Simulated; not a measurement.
# Hf2Zr: a trial structure relaxed

Aim: relax Hf2Zr from this start, CaCl2 type (Pnnm, No. 58), and see where it ends.

Program: an electronic-structure code. Level of theory: DFT PBE, scalar-relativistic, plane waves, PAW. These are calculated values, not measurements.

**1. The system as given**

Symmetry: Pnnm, No. 58, orthorhombic system. Conventional cell: a = 5.520 Å, b = 5.688 Å, c = 3.715 Å, α = 90.00°, β = 90.00°, γ = 90.00°. Around Zr (site symmetry 2/m) lie 6 Hf at 2.39 to 2.45 Å. Around Hf (site symmetry m) lie 3 Zr at 2.39 to 2.45 Å.

As a file:

```cif
data_structure
_symmetry_space_group_name_H-M 'Pnnm'
_symmetry_Int_Tables_number 58
_cell_length_a 5.5196
_cell_length_b 5.6876
_cell_length_c 3.7151
_cell_angle_alpha 90.000
_cell_angle_beta 90.000
_cell_angle_gamma 90.000
_cell_volume 116.63
loop_
_atom_site_label
_atom_site_type_symbol
_atom_site_symmetry_multiplicity
_atom_site_Wyckoff_symbol
_atom_site_fract_x
_atom_site_fract_y
_atom_site_fract_z
_atom_site_occupancy
Zr1 Zr 2 a 0.50000 0.50000 0.50000 1
Hf1 Hf 4 g 0.22500 0.82500 0.50000 1
```

**2. Quick check of gap, pressure and forces**

Input file input.yaml:

```yaml
crystal:
  lattice:
    - [5.5195609111, 0.0, 0.0]
    - [0.0, 5.6876244645, 0.0]
    - [0.0, 0.0, 3.7150890748]
  atoms:
    - { symbol: Zr, position: [0.5, 0.5, 0.5] }
    - { symbol: Zr, position: [0.0, 0.0, 0.0] }
    - { symbol: Hf, position: [0.225, 0.825, 0.5] }
    - { symbol: Hf, position: [0.725, 0.675, 0.0] }
    - { symbol: Hf, position: [0.775, 0.175, 0.5] }
    - { symbol: Hf, position: [0.275, 0.325, 0.0] }
basis:
  ecutwfc: 420
kpoints:
  mp_grid: { grid: [4, 4, 6] }
hamiltonian:
  xc: pbe
scf:
  occupations: { method: gaussian, width: 0.1 }
  lower_state_search: "off"
output:
  forces: true
  stress: true
  eigenvalues: true
```

Started as:

```sh
> dft run input.yaml --threads 1 --pin off --max-ram 2560MiB --backend cpu --events-out ev --progress --plain --runs-dir out
```

The log of the run, shortened:

```text
Warning: RAYON_NUM_THREADS=1 ignored (pool sized by the plan → 1); use --threads N
[...]
Pseudopotentials: kind: paw
Pseudopotential: Zr, paw, valence charge 12, recommended cutoff 420 eV (normal), Zr.paw
Pseudopotential: Hf, paw, valence charge 26, recommended cutoff 420 eV (normal), Hf.paw
Functional definition: PBE
[...]
Crystal: 6 atoms, lattice volume = 116.628 Å³
Basis set: ecut = 420 eV, 2281 PW (Γ), exchange–correlation on 80×80×50 points (8 copies of the dense FFT grid, shifted against one another)
Bands: 77, of which v1, the nominal top of the filled ones, is band 64 counted from 1 (63 counted from 0)
Symmetry: 8 space group operations
Space group: Pnnm (ITA 58), of the structure as read, at distance tolerance 4.9e-5 Å
k-points: 36 of 96
[...]
SCF iter   1: F=—  HF=-71239.804926 eV  |F-HF|=—  |Δ(HF+E_count)|=         —  Δρ=1.24e-2  dr2=2.26e-1  ethr=1.77e-3  ⟨swp⟩=4.5  Hψ=8279  notcnv=0  defer=10
[...]
SCF iter   8: F=-71239.757762 eV  HF=-71239.757762 eV  |F-HF|=5.75e-8  |Δ(HF+E_count)|=   1.88e-7  Δρ=6.40e-6  dr2=6.42e-8  ethr=7.81e-11  ⟨swp⟩=7.9  Hψ=12928  notcnv=0
[...]
SCF converged after 8 iterations
Free energy (F): -71239.757762 eV
[...]
E sigma→0 (E₀):  -71239.736022 eV
Entropy (-TS):   -0.043479 eV (-7.246 meV/atom)
Fermi energy:    20.743774 eV
[...]
--- Forces (eV/Å), atoms counted from 1 ---
  atom   1  Zr     0.00000000     0.00000000     0.00000000
  atom   2  Zr    -0.00000000     0.00000000     0.00000000
  atom   3  Hf     1.50800533    -0.31224556    -0.00000000
  atom   4  Hf     1.50800533     0.31224556    -0.00000000
  atom   5  Hf    -1.50800533     0.31224556     0.00000000
  atom   6  Hf    -1.50800533    -0.31224556     0.00000000
[...]
--- Stress (GPa, compression-positive) ---
       35.308068      -0.000000      -0.000000
       -0.000000      33.624145      -0.000000
       -0.000000      -0.000000      46.028754
  P = ⅓ Tr σ = 38.3203 GPa (383.203 kbar)
--- Band table (eV; the first three rows and the last of 36) ---
[...]
```

Run time: 22 s. Hardware: 1 thread of Arm Neoverse V1, shared host; peak memory 0.54 GiB.

The probe gives pressure 38.3 GPa, largest force 1.54 eV/Å, gap on this mesh none (metal). Stress or forces are large, so a loose relaxation on a coarse mesh comes first.

**3. Rough relaxation on the coarse mesh**

input.yaml: that of step 2 with these lines changed.

```diff
@@ -25 +25,6 @@
   eigenvalues: true
+relax:
+  adjacent_minimum: "off"
+  f_tol: 0.04
+  max_steps: 70
+  cell: { stress_tol: 0.4 }
```

Started as:

```sh
> dft run input.yaml --threads 1 --pin off --max-ram 2560MiB --backend cpu --events-out ev --progress --plain --runs-dir out
```

The log of the run:

```text
Warning: RAYON_NUM_THREADS=1 ignored (pool sized by the plan → 1); use --threads N
Engine: dft, aarch64-unknown-linux-gnu
[... 4 set-up lines as earlier in the session ...]
  parameter kappa = 0.804
  parameter beta = 0.06672455060314922
  exchange = pbe_x(kappa = kappa, mu = beta*pi^2/3)
  correlation = pbe_c(beta = beta)
Crystal: 6 atoms, lattice volume = 116.628 Å³
Basis set: ecut = 420 eV, 2281 PW (Γ), exchange–correlation on 80×80×50 points (8 copies of the dense FFT grid, shifted against one another)
Bands: 77, of which v1, the nominal top of the filled ones, is band 64 counted from 1 (63 counted from 0)
[... 2 set-up lines as earlier in the session ...]
k-points: 36 of 96
Non-local potential: Zr, projectors of the file, l = 0: 3, l = 1: 2, l = 2: 2, l = 3: 2
Non-local potential: Hf, projectors of the file, l = 0: 3, l = 1: 2, l = 2: 2, l = 3: 3
PAW form: soft (Blöchl's): semilocal exchange-correlation on the pseudo side does not see the compensation charge
PAW one-centre angular grid: Zr, 590 points (default); XC on 64 Gauss nodes
PAW one-centre angular grid: Hf, 590 points (default); XC on 64 Gauss nodes
Initial density: superposition of atomic densities (neutral atoms: chi_scale 0, normalization atom), corrected by the library's trained network
Initial wavefunctions: pseudopotential atomic-orbital guess
Functional: x = pbe(κ = 0.804, μ = 0.2195149727645171), c = pbe(β = 0.06672455060314922)
SCF iter   1: F=—  HF=-71239.804926 eV  |F-HF|=—  |Δ(HF+E_count)|=         —  Δρ=1.24e-2  dr2=2.26e-1  ethr=1.77e-3  ⟨swp⟩=4.5  Hψ=8279  notcnv=0  defer=10
preconditioner: auto → Kerker (q_TF=auto, 2.771 Å⁻¹)  [metal: Δε(μ)=0.023 eV  Ē_g=17.452 eV  σ=0.100 eV  W_gap=0.13  n_scr=38 (ndim 8)  ℏωp=37.0 eV  f_vac=0.000  D(μ)=8.38/eV (n_scr^D=96)]
SCF iter   2: F=—  HF=-71239.768188 eV  |F-HF|=—  |Δ(HF+E_count)|=   3.67e-2  Δρ=7.01e-3  dr2=6.99e-2  ethr=1.76e-4  ⟨swp⟩=1.6  Hψ=3259  notcnv=0  defer=16
SCF iter   3: F=—  HF=-71239.759334 eV  |F-HF|=—  |Δ(HF+E_count)|=   8.85e-3  Δρ=1.15e-3  dr2=1.64e-3  ethr=5.46e-5  ⟨swp⟩=3.0  Hψ=4367  notcnv=0  defer=16
SCF iter   4: F=—  HF=-71239.757623 eV  |F-HF|=—  |Δ(HF+E_count)|=   1.71e-3  Δρ=7.23e-4  dr2=4.91e-4  ethr=1.28e-6  ⟨swp⟩=2.0  Hψ=4897  notcnv=0  defer=16
SCF iter   5: F=—  HF=-71239.757712 eV  |F-HF|=—  |Δ(HF+E_count)|=   8.89e-5  Δρ=1.67e-4  dr2=4.65e-5  ethr=3.83e-7  ⟨swp⟩=2.0  Hψ=3956  notcnv=0  defer=16
SCF iter   6: F=—  HF=-71239.757764 eV  |F-HF|=—  |Δ(HF+E_count)|=   5.17e-5  Δρ=5.57e-5  dr2=6.20e-6  ethr=3.63e-8  ⟨swp⟩=2.0  Hψ=4009  notcnv=0  defer=54
SCF iter   7: F=—  HF=-71239.757762 eV  |F-HF|=—  |Δ(HF+E_count)|=   1.57e-6  Δρ=2.05e-5  dr2=8.09e-7  ethr=4.85e-9  ⟨swp⟩=2.0  Hψ=4851  notcnv=0  defer=54
SCF iter   8: F=-71239.757762 eV  HF=-71239.757762 eV  |F-HF|=5.76e-8  |Δ(HF+E_count)|=   1.88e-7  Δρ=6.40e-6  dr2=6.42e-8  ethr=7.81e-11  ⟨swp⟩=7.9  Hψ=12922  notcnv=0
SCF 1 converged in 8 iterations: F = -71239.757762 eV  dr2 = 6.42e-8
relax step   1: F+E_penalty+E_count = -71239.75776174 eV  Δ(F+E_penalty+E_count) = +0.000e0 eV  max|allowed force component| = 1.508e0 eV/Å  Δτ_max = 0.0000 Å  P = +38.320 GPa  Ω = 116.628 Å³  (8 SCF iters, dr2 threshold 1.00e-7 eV, accepted)
[... from here on, the SCF cycles and remarks between the steps are left out ...]
relax step   2: F+E_penalty+E_count = -71242.66814744 eV  Δ(F+E_penalty+E_count) = -2.910e0 eV  max|allowed force component| = 7.982e-1 eV/Å  Δτ_max = 0.0446 Å  P = +18.694 GPa  Ω = 132.183 Å³  energy of the carried Pulay correction = -7.344e-3 eV  (9 SCF iters, dr2 threshold 6.00e-7 eV, accepted)
relax step   3: F+E_penalty+E_count = -71244.15389110 eV  Δ(F+E_penalty+E_count) = -1.486e0 eV  max|allowed force component| = 5.457e-1 eV/Å  Δτ_max = 0.1133 Å  P = +7.429 GPa  Ω = 146.432 Å³  energy of the carried Pulay correction = -1.332e-2 eV  (10 SCF iters, dr2 threshold 6.00e-7 eV, accepted)
relax step   4: F+E_penalty+E_count = -71244.95244272 eV  Δ(F+E_penalty+E_count) = -7.986e-1 eV  max|allowed force component| = 3.802e-1 eV/Å  Δτ_max = 0.1463 Å  P = +1.534 GPa  Ω = 155.221 Å³  energy of the carried Pulay correction = -1.669e-2 eV  (9 SCF iters, dr2 threshold 6.00e-7 eV, accepted)
relax step   5: F+E_penalty+E_count = -71245.52115589 eV  Δ(F+E_penalty+E_count) = -5.687e-1 eV  max|allowed force component| = 4.204e-1 eV/Å  Δτ_max = 0.1012 Å  P = -1.564 GPa  Ω = 158.862 Å³  energy of the carried Pulay correction = -1.803e-2 eV  (8 SCF iters, dr2 threshold 6.00e-7 eV, accepted)
relax step   6: F+E_penalty+E_count = -71246.14544582 eV  Δ(F+E_penalty+E_count) = -6.243e-1 eV  max|allowed force component| = 5.080e-1 eV/Å  Δτ_max = 0.0515 Å  P = -3.139 GPa  Ω = 158.103 Å³  energy of the carried Pulay correction = -1.775e-2 eV  (8 SCF iters, dr2 threshold 6.00e-7 eV, accepted)
relax step   7: F+E_penalty+E_count = -71246.91464614 eV  Δ(F+E_penalty+E_count) = -7.692e-1 eV  max|allowed force component| = 7.062e-1 eV/Å  Δτ_max = 0.0540 Å  P = -2.895 GPa  Ω = 153.253 Å³  energy of the carried Pulay correction = -1.595e-2 eV  (8 SCF iters, dr2 threshold 6.00e-7 eV, accepted)
relax step   8: F+E_penalty+E_count = -71247.69040439 eV  Δ(F+E_penalty+E_count) = -7.758e-1 eV  max|allowed force component| = 9.297e-1 eV/Å  Δτ_max = 0.0462 Å  P = -2.226 GPa  Ω = 147.604 Å³  energy of the carried Pulay correction = -1.378e-2 eV  (7 SCF iters, dr2 threshold 6.00e-7 eV, accepted)
relax step   9: F+E_penalty+E_count = -71248.39642882 eV  Δ(F+E_penalty+E_count) = -7.060e-1 eV  max|allowed force component| = 1.088e0 eV/Å  Δτ_max = 0.0671 Å  P = -0.004 GPa  Ω = 140.183 Å³  energy of the carried Pulay correction = -1.078e-2 eV  (8 SCF iters, dr2 threshold 6.00e-7 eV, accepted)
relax step  10: F+E_penalty+E_count = -71249.04997934 eV  Δ(F+E_penalty+E_count) = -6.536e-1 eV  max|allowed force component| = 1.080e0 eV/Å  Δτ_max = 0.1489 Å  P = +4.241 GPa  Ω = 130.512 Å³  energy of the carried Pulay correction = -6.599e-3 eV  (8 SCF iters, dr2 threshold 6.00e-7 eV, accepted)
relax step  11: F+E_penalty+E_count = -71249.71972537 eV  Δ(F+E_penalty+E_count) = -6.697e-1 eV  max|allowed force component| = 6.874e-1 eV/Å  Δτ_max = 0.1948 Å  P = +2.934 GPa  Ω = 129.276 Å³  energy of the carried Pulay correction = -6.042e-3 eV  (8 SCF iters, dr2 threshold 6.00e-7 eV, accepted)
relax step  12: F+E_penalty+E_count = -71250.05402000 eV  Δ(F+E_penalty+E_count) = -3.343e-1 eV  max|allowed force component| = 2.662e-1 eV/Å  Δτ_max = 0.2000 Å  P = +0.574 GPa  Ω = 129.462 Å³  energy of the carried Pulay correction = -6.126e-3 eV  (8 SCF iters, dr2 threshold 6.00e-7 eV, accepted)
relax step  13: F+E_penalty+E_count = -71250.06030749 eV  Δ(F+E_penalty+E_count) = -6.287e-3 eV  max|allowed force component| = 1.664e-1 eV/Å  Δτ_max = 0.1252 Å  P = +1.463 GPa  Ω = 131.466 Å³  energy of the carried Pulay correction = -7.026e-3 eV  (7 SCF iters, dr2 threshold 6.00e-7 eV, accepted)
relax step  14: F+E_penalty+E_count = -71250.12893214 eV  Δ(F+E_penalty+E_count) = -6.862e-2 eV  max|allowed force component| = 5.006e-3 eV/Å  Δτ_max = 0.0076 Å  P = +0.090 GPa  Ω = 130.889 Å³  energy of the carried Pulay correction = -6.768e-3 eV  (6 SCF iters, dr2 threshold 6.00e-7 eV, accepted)
relax step  15: F+E_penalty+E_count = -71251.05078316 eV  Δ(F+E_penalty+E_count) = -9.219e-1 eV  max|allowed force component| = 4.374e-2 eV/Å  Δτ_max = 0.0000 Å  P = +7.144 GPa  Ω = 130.889 Å³  stress off target by 1.97e1 GPa  SCF on the basis re-selected at this cell (its energy is not comparable with the rows above)  (8 SCF iters)
relax step  16: F+E_penalty+E_count = -71251.51591911 eV  Δ(F+E_penalty+E_count) = -4.651e-1 eV  max|allowed force component| = 2.319e-2 eV/Å  Δτ_max = 0.0079 Å  P = +4.197 GPa  Ω = 134.139 Å³  energy of the carried Pulay correction = -8.206e-4 eV  (7 SCF iters, dr2 threshold 6.00e-7 eV, accepted)
relax step  17: F+E_penalty+E_count = -71251.80349779 eV  Δ(F+E_penalty+E_count) = -2.876e-1 eV  max|allowed force component| = 1.579e-1 eV/Å  Δτ_max = 0.0123 Å  P = +2.413 GPa  Ω = 136.231 Å³  energy of the carried Pulay correction = -1.407e-3 eV  (7 SCF iters, dr2 threshold 6.00e-7 eV, accepted)
relax step  18: F+E_penalty+E_count = -71251.95358926 eV  Δ(F+E_penalty+E_count) = -1.501e-1 eV  max|allowed force component| = 1.317e-2 eV/Å  Δτ_max = 0.0104 Å  P = +1.064 GPa  Ω = 137.709 Å³  energy of the carried Pulay correction = -1.854e-3 eV  (7 SCF iters, dr2 threshold 6.00e-7 eV, accepted)
relax step  19: F+E_penalty+E_count = -71251.98484868 eV  Δ(F+E_penalty+E_count) = -3.126e-2 eV  max|allowed force component| = 3.612e-2 eV/Å  Δτ_max = 0.0056 Å  P = +0.242 GPa  Ω = 139.037 Å³  energy of the carried Pulay correction = -2.255e-3 eV  (7 SCF iters, dr2 threshold 6.00e-7 eV, accepted)
relax step  20: F+E_penalty+E_count = -71251.98551131 eV  Δ(F+E_penalty+E_count) = -6.626e-4 eV  max|allowed force component| = 6.202e-2 eV/Å  Δτ_max = 0.0052 Å  P = -0.407 GPa  Ω = 139.813 Å³  energy of the carried Pulay correction = -2.472e-3 eV  (6 SCF iters, dr2 threshold 6.00e-7 eV, accepted)
relax step  21: F+E_penalty+E_count = -71251.98694059 eV  Δ(F+E_penalty+E_count) = -1.429e-3 eV  max|allowed force component| = 6.645e-3 eV/Å  Δτ_max = 0.0034 Å  P = -0.081 GPa  Ω = 139.433 Å³  energy of the carried Pulay correction = -2.366e-3 eV  (6 SCF iters, dr2 threshold 5.88e-7 eV, accepted)
relax step  22: F+E_penalty+E_count = -71251.99268386 eV  Δ(F+E_penalty+E_count) = -5.743e-3 eV  max|allowed force component| = 7.460e-3 eV/Å  Δτ_max = 0.0000 Å  P = -0.035 GPa  Ω = 139.433 Å³  stress off target by 1.78e-1 GPa  SCF on the basis re-selected at this cell (its energy is not comparable with the rows above)  (6 SCF iters)
basis re-selected at this cell: Δ(F+E_penalty+E_count) = -5.743e-3 eV, ΔP = +0.046 GPa vs the last step (what re-selecting the basis moved, of the pressure what is left beyond the Pulay correction that the steps carried, after the strain that the cell walked since its last selection, with what the two solves' SCF thresholds leave and, on support functions, any second-order correction that the steps lacked; it is no measure of the basis error at this ecutwfc). The dense FFT grid was sized anew with the basis: this SCF ran on 60×36×24 points, the steps before it on 54×40×24, so part of this shift can come from that change (see relax.cell in the input reference). This SCF's stress stands 1.78e-1 GPa from its target on what of the cell is left free (relax.cell.stress_tol is 4.00e-1 GPa) and its largest allowed force component is 7.46e-3 eV/Å (relax.f_tol is 4.00e-2 eV/Å): within both
SCF converged after 6 iterations
Free energy (F): -71251.992684 eV
Harris-Foulkes:  -71251.992684 eV  (|F-HF|=1.46e-11)
Internal energy: -71251.951040 eV  (E = F + TS)
E sigma→0 (E₀):  -71251.971862 eV
Entropy (-TS):   -0.041644 eV (-6.941 meV/atom)
Fermi energy:    17.083543 eV
--- Per-component energies (eV) ---
  E_band       = -235.897084
  E_kinetic    = 2363.486015
  E_local      = -24145.321772  (includes V_loc(G=0)·N_el)
  E_nonlocal   = -4815.328813
  E_hartree    = 11140.527036
  E_xc         = -1523.159367
  E_vxc        = -1445.851830  (∫ρ·V_xc dr)
  E_paw        = -33619.732398  (= ΣΔE_a)
  E_vpaw       = 5526.064609  (= ΣTr[D̂ρ^β])
  E_aug_tail   = 0.000044  (compensation charges beyond the density's cutoff)
  E_ewald      = -20652.421784
  E_smearing   = -0.041644  (= −TS)
  E_closure    = -0.000000  (closes the sum)
  Σ components = -71251.992684   (vs F -71251.992684, Δ=0.00e0)
--- Forces (eV/Å), atoms counted from 1 ---
  atom   1  Zr     0.00000000    -0.00000000     0.00000000
  atom   2  Zr     0.00000000     0.00000000     0.00000000
  atom   3  Hf    -0.00746032     0.00004366    -0.00000000
  atom   4  Hf    -0.00746032    -0.00004366    -0.00000000
  atom   5  Hf     0.00746032    -0.00004366     0.00000000
  atom   6  Hf     0.00746032     0.00004366     0.00000000
  max |Σ_I F_I| component: 3.47e-18 eV/Å
--- Stress (GPa, compression-positive) ---
        0.113638      -0.000000      -0.000000
       -0.000000      -0.040809      -0.000000
       -0.000000      -0.000000      -0.177655
  P = ⅓ Tr σ = -0.0349 GPa (-0.349 kbar)
--- Band table (eV; the first three rows and the last of 36) ---
  k-point 0: bands = ["-44.5887", "-44.5826", "-44.5536", "-44.5476", "-31.2357", "-31.2348", "-13.5056", "-13.4685", "-13.3390", "-13.3182", "-13.1990", "-13.1974", "-13.0334", "-13.0305", "-13.0179", "-13.0008", "-12.9158", "-12.9047", "-9.3389", "-9.3255", "-9.2932", "-9.2567", "-8.9271", "-8.9239", "5.4259", "5.4260", "5.4350", "5.4356", "5.4431", "5.4461", "5.4615", "5.4627", "5.4635", "5.4636", "5.4643", "5.4650", "5.4653", "5.4676", "5.4685", "5.4736", "5.4744", "5.4755", "5.4757", "5.4773", "5.4786", "5.4791", "5.4846", "5.4863", "5.4913", "5.4954", "5.5033", "5.5047", "10.6442", "12.5269", "13.4573", "14.2760", "15.2722", "15.4650", "15.5349", "16.1001", "16.4062", "16.4340", "16.6624", "17.3463", "17.7275", "17.8424", "17.8979", "18.3035", "18.3871", "19.0319", "19.2250", "19.2307", "19.5324", "19.8408", "19.8706", "20.5006", "20.6296"]
[... 3 lines left out ...]
--- Relaxed structure (20 steps of the walk, 20 accepted, 2 SCFs on fresh bases) ---
  F+E_penalty+E_count = -71251.99268386 eV   max|allowed force component| = 7.460e-3 eV/Å   (the final SCF, on the basis selected at the relaxed cell)
  cell:  # Å, volume = 139.4325 Å³
    - [8.810040767671696, 1.968312055698632e-33, -5.8746392313253534e-33]
    - [-1.0190539345670273e-32, 5.173372173441083, 2.626429313348145e-33]
    - [-6.0409596515014234e-33, 1.7155525841511303e-33, 3.059232635344587]
  atoms:
    - { symbol: Zr, position: [0.5, 0.5, 0.5] }
    - { symbol: Zr, position: [1.309527080080342e-20, -7.942699241546114e-22, 3.62564602447586e-35] }
    - { symbol: Hf, position: [0.31274403841079623, 0.9999971051254253, 0.5] }
    - { symbol: Hf, position: [0.8127440384107959, 0.5000028948745747, 3.692111831789964e-33] }
    - { symbol: Hf, position: [0.6872559615892038, 2.894874574582428e-6, 0.5] }
    - { symbol: Hf, position: [0.1872559615892038, 0.49999710512542545, -3.703030114209494e-33] }
```

It took 12 min on 1 thread of Arm Neoverse V1, shared host; peak memory 0.6 GiB.

The steps of the relaxation:

| step | energy from step 1 (eV/cell) | largest force component (eV/Å) | pressure (GPa) | volume (Å³) |
| --- | --- | --- | --- | --- |
| 1 | 0.0000 | 1.5080 | 38.32 | 116.63 |
| 2 | -2.9104 | 0.7982 | 18.69 | 132.18 |
| 3 | -4.3961 | 0.5457 | 7.43 | 146.43 |
| 4 | -5.1947 | 0.3802 | 1.53 | 155.22 |
| 5 | -5.7634 | 0.4204 | -1.56 | 158.86 |
| 6 | -6.3877 | 0.5080 | -3.14 | 158.10 |
| 7 | -7.1569 | 0.7062 | -2.89 | 153.25 |
| 8 | -7.9326 | 0.9297 | -2.23 | 147.60 |
| 9 | -8.6387 | 1.0883 | 0.00 | 140.18 |
| 10 | -9.2922 | 1.0795 | 4.24 | 130.51 |
| 11 | -9.9620 | 0.6874 | 2.93 | 129.28 |
| 12 | -10.2963 | 0.2662 | 0.57 | 129.46 |
| 13 | -10.3025 | 0.1664 | 1.46 | 131.47 |
| 14 | -10.3712 | 0.0050 | 0.09 | 130.89 |
| 15 | -11.2930 | 0.0437 | 7.14 | 130.89 |
| 16 | -11.7582 | 0.0232 | 4.20 | 134.14 |
| 17 | -12.0457 | 0.1579 | 2.41 | 136.23 |
| 18 | -12.1958 | 0.0132 | 1.06 | 137.71 |
| 19 | -12.2271 | 0.0361 | 0.24 | 139.04 |
| 20 | -12.2277 | 0.0620 | -0.41 | 139.81 |
| 21 | -12.2292 | 0.0066 | -0.08 | 139.43 |
| 22 | -12.2349 | 0.0075 | -0.03 | 139.43 |

Step 1 is the start. Steps 15, 22 each repeat the geometry before them on a plane-wave basis chosen anew, so the energy can jump there without any move.

|  | before | after | change |
| --- | --- | --- | --- |
| a (Å) | 5.520 | 8.810 | +59.6 % |
| b (Å) | 5.688 | 5.173 | -9.0 % |
| c (Å) | 3.715 | 3.059 | -17.7 % |
| volume (Å³/atom) | 19.44 | 23.24 | +19.6 % |
| shortest distance (Å) | 2.392 | 3.059 | +27.9 % |
| space group (0.01 Å) | Pnnm | Immm | changed |

[end of part 1 of 2]
